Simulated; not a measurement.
# Ga33Sb32: the cost of one run

Method: density functional theory, PAW datasets, plane waves.

### 1 The starting cell

65 atoms (33 Ga, 32 Sb); a = 12.227 Å, b = 12.227 Å, c = 12.227 Å, α = 90.00°, β = 90.00°, γ = 90.00°. All atoms were shaken off their sites by about 0.02 Å along each axis; atoms next to an added one may be pushed further to make room. Defect site 1: (0.562, 0.562, 0.562). Starting moments add up to 1 μB.

Plan of the steps: (2) PBEsol relaxation at the single k point (¼, ¼, ¼), on 1 × NVIDIA H100 80GB HBM3 with 4 threads of AMD EPYC 7R13; (3) HSE06 single point at the single k point (¼, ¼, ¼), on 1 × NVIDIA H100 80GB HBM3 with 4 threads of AMD EPYC 7R13.

### 2 Relaxing the atoms with PBEsol

The input, in.yaml:

```yaml
crystal:
  lattice:
    - [12.226787, 0.000000, 0.000000]
    - [0.000000, 12.226787, 0.000000]
    - [0.000000, 0.000000, 12.226787]
  atoms:
    - { symbol: Ga, position: [0.000156, 0.000329, 0.998805] }
    - { symbol: Ga, position: [0.000711, 0.000666, 0.500156] }
    - { symbol: Ga, position: [0.999184, 0.498491, 0.998454] }
    - { symbol: Ga, position: [0.998555, 0.500534, 0.498487] }
    - { symbol: Ga, position: [0.501274, 0.998753, 0.999257] }
    - { symbol: Ga, position: [0.502892, 0.000359, 0.500762] }
    - { symbol: Ga, position: [0.499820, 0.497165, 0.000932] }
    - { symbol: Ga, position: [0.454979, 0.454982, 0.457645], spin: 0.333 }
    - { symbol: Ga, position: [0.251598, 0.246838, 0.000512] }
    - { symbol: Ga, position: [0.250367, 0.251455, 0.502127] }
    - { symbol: Ga, position: [0.248963, 0.751395, 0.003217] }
    - { symbol: Ga, position: [0.251461, 0.749349, 0.500781] }
    - { symbol: Ga, position: [0.745921, 0.247662, 0.001762] }
    - { symbol: Ga, position: [0.753247, 0.250732, 0.502167] }
    - { symbol: Ga, position: [0.751505, 0.752970, 0.996944] }
    - { symbol: Ga, position: [0.748912, 0.748944, 0.498194] }
    - { symbol: Ga, position: [0.251179, 0.998154, 0.249845] }
    - { symbol: Ga, position: [0.249563, 0.001221, 0.750788] }
    - { symbol: Ga, position: [0.251772, 0.499114, 0.250090] }
    - { symbol: Ga, position: [0.248559, 0.499708, 0.749031] }
    - { symbol: Ga, position: [0.747612, 0.001327, 0.249118] }
    - { symbol: Ga, position: [0.749138, 0.000483, 0.748645] }
    - { symbol: Ga, position: [0.747928, 0.500993, 0.251581] }
    - { symbol: Ga, position: [0.748968, 0.498774, 0.748393] }
    - { symbol: Ga, position: [0.002226, 0.247602, 0.249432] }
    - { symbol: Ga, position: [0.000309, 0.252687, 0.750260] }
    - { symbol: Ga, position: [0.000590, 0.748380, 0.249816] }
    - { symbol: Ga, position: [0.999596, 0.748674, 0.748291] }
    - { symbol: Ga, position: [0.500046, 0.250193, 0.251067] }
    - { symbol: Ga, position: [0.497598, 0.248496, 0.750206] }
    - { symbol: Ga, position: [0.500312, 0.749440, 0.249236] }
    - { symbol: Ga, position: [0.503269, 0.751875, 0.748666] }
    - { symbol: Ga, position: [0.562299, 0.561565, 0.561738], spin: 0.333 }
    - { symbol: Sb, position: [0.126270, 0.124896, 0.123875] }
    - { symbol: Sb, position: [0.122616, 0.124374, 0.624140] }
    - { symbol: Sb, position: [0.123595, 0.627049, 0.126561] }
    - { symbol: Sb, position: [0.126538, 0.623737, 0.626237] }
    - { symbol: Sb, position: [0.626352, 0.128864, 0.122762] }
    - { symbol: Sb, position: [0.627905, 0.122966, 0.624548] }
    - { symbol: Sb, position: [0.626356, 0.624413, 0.123314] }
    - { symbol: Sb, position: [0.670313, 0.668948, 0.670970], spin: 0.333 }
    - { symbol: Sb, position: [0.376999, 0.371784, 0.123463] }
    - { symbol: Sb, position: [0.373523, 0.375322, 0.624621] }
    - { symbol: Sb, position: [0.375532, 0.874561, 0.124667] }
    - { symbol: Sb, position: [0.374239, 0.873053, 0.625356] }
    - { symbol: Sb, position: [0.873730, 0.377095, 0.121729] }
    - { symbol: Sb, position: [0.876636, 0.376585, 0.621122] }
    - { symbol: Sb, position: [0.874095, 0.872840, 0.123848] }
    - { symbol: Sb, position: [0.873133, 0.876852, 0.625957] }
    - { symbol: Sb, position: [0.378183, 0.124805, 0.375030] }
    - { symbol: Sb, position: [0.373696, 0.125753, 0.876813] }
    - { symbol: Sb, position: [0.376495, 0.624788, 0.374804] }
    - { symbol: Sb, position: [0.373338, 0.623426, 0.876270] }
    - { symbol: Sb, position: [0.876489, 0.124188, 0.376559] }
    - { symbol: Sb, position: [0.872554, 0.125260, 0.869860] }
    - { symbol: Sb, position: [0.874643, 0.627608, 0.378099] }
    - { symbol: Sb, position: [0.875268, 0.626514, 0.874382] }
    - { symbol: Sb, position: [0.124920, 0.377440, 0.373568] }
    - { symbol: Sb, position: [0.126599, 0.375989, 0.874824] }
    - { symbol: Sb, position: [0.126714, 0.877040, 0.374435] }
    - { symbol: Sb, position: [0.125594, 0.873942, 0.874788] }
    - { symbol: Sb, position: [0.623497, 0.375850, 0.375560] }
    - { symbol: Sb, position: [0.624574, 0.373326, 0.872803] }
    - { symbol: Sb, position: [0.625726, 0.877831, 0.373279] }
    - { symbol: Sb, position: [0.625712, 0.875091, 0.874021] }
  symmetry: { detect: false }
kpoints:
  mp_grid: { grid: [1, 1, 1], shift: [0.25, 0.25, 0.25] }
hamiltonian:
  xc: pbesol
magnetization:
  spin_polarized: true
scf:
  occupations: { method: fermi_dirac, width: 0.01 }
relax:
  f_tol: 0.03
  max_steps: 80
  escape_saddle: false
  adjacent_minimum: "off"
output:
  forces: true
  eigenvalues: true
  populations: true
```

Run with:

```
$ dft run in.yaml --threads 4 --pin off --max-ram 61750MiB --runs-dir r --events-out ev --progress --plain --backend cuda --devices 0, --max-vram 37GiB
```

**Question.** How long does this run take on 1 × NVIDIA H100 80GB HBM3 with 4 threads of AMD EPYC 7R13, shared host, and how much memory does it need?

About 31 s, with a peak of 1.8 GiB on the host.
